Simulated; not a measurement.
# AgBr: the cost of one run

Computed with an electronic-structure code (DFT PBEsol, scalar-relativistic, plane waves, PAW, unless a step's input says otherwise).

### Step 1. The starting structure

Symmetry: F-43m, No. 216, cubic system. The conventional cell has a = 6.240 Å, b = 6.240 Å, c = 6.240 Å, α = 90.00°, β = 90.00°, γ = 90.00°. Ag (site symmetry -43m) has 4 Br at 2.70 Å as nearest neighbours. Around Br (site symmetry -43m) lie 4 Ag at 2.70 Å.

Coordinates:

```cif
data_structure
_symmetry_space_group_name_H-M 'F-43m'
_symmetry_Int_Tables_number 216
_cell_length_a 6.2398
_cell_length_b 6.2398
_cell_length_c 6.2398
_cell_angle_alpha 90.000
_cell_angle_beta 90.000
_cell_angle_gamma 90.000
_cell_volume 242.95
loop_
_atom_site_label
_atom_site_type_symbol
_atom_site_symmetry_multiplicity
_atom_site_Wyckoff_symbol
_atom_site_fract_x
_atom_site_fract_y
_atom_site_fract_z
_atom_site_occupancy
Ag1 Ag 4 a 0.00000 0.00000 0.00000 1
Br1 Br 4 c 0.25000 0.25000 0.25000 1
```

It goes back to an entry of the Materials Project, which need not be the stable form.

No relaxation comes first: the listed cell is the starting point.

### Step 2. Reference: the perfect supercell

input.yaml

```yaml
crystal:
  lattice:
    - [0.0, 6.23979268, -6.23979268]
    - [-6.23979268, 0.0, -6.23979268]
    - [-6.23979268, 6.23979268, 0.0]
  atoms:
    - { symbol: Ag, position: [0.5, 0.5, 0.0] }
    - { symbol: Ag, position: [0.0, 0.5, 0.0] }
    - { symbol: Ag, position: [0.5, 0.0, 0.0] }
    - { symbol: Ag, position: [0.0, 0.0, 0.0] }
    - { symbol: Ag, position: [0.5, 0.5, 0.5] }
    - { symbol: Ag, position: [0.0, 0.5, 0.5] }
    - { symbol: Ag, position: [0.5, 0.0, 0.5] }
    - { symbol: Ag, position: [0.0, 0.0, 0.5] }
    - { symbol: Br, position: [0.875, 0.375, 0.375] }
    - { symbol: Br, position: [0.375, 0.375, 0.375] }
    - { symbol: Br, position: [0.875, 0.875, 0.375] }
    - { symbol: Br, position: [0.375, 0.875, 0.375] }
    - { symbol: Br, position: [0.875, 0.375, 0.875] }
    - { symbol: Br, position: [0.375, 0.375, 0.875] }
    - { symbol: Br, position: [0.875, 0.875, 0.875] }
    - { symbol: Br, position: [0.375, 0.875, 0.875] }
  symmetry: { detect: false }
basis:
  ecutwfc: 420
kpoints:
  mp_grid: { grid: [2, 2, 2], shift: [0.5, 0.5, 0.5] }
hamiltonian:
  xc: pbesol
scf:
  occupations: { method: gaussian, width: 0.1 }
output:
  forces: true
  stress: true
  eigenvalues: true
```

The run is started by

```
$ dft run input.yaml --threads 4 --pin off --max-ram 5120MiB --backend cpu --events-out ev --progress --plain --runs-dir out
```

What time and memory should one allow on 4 threads of Arm Neoverse N1, shared host?

About 13 s, with a peak of 1.4 GiB.
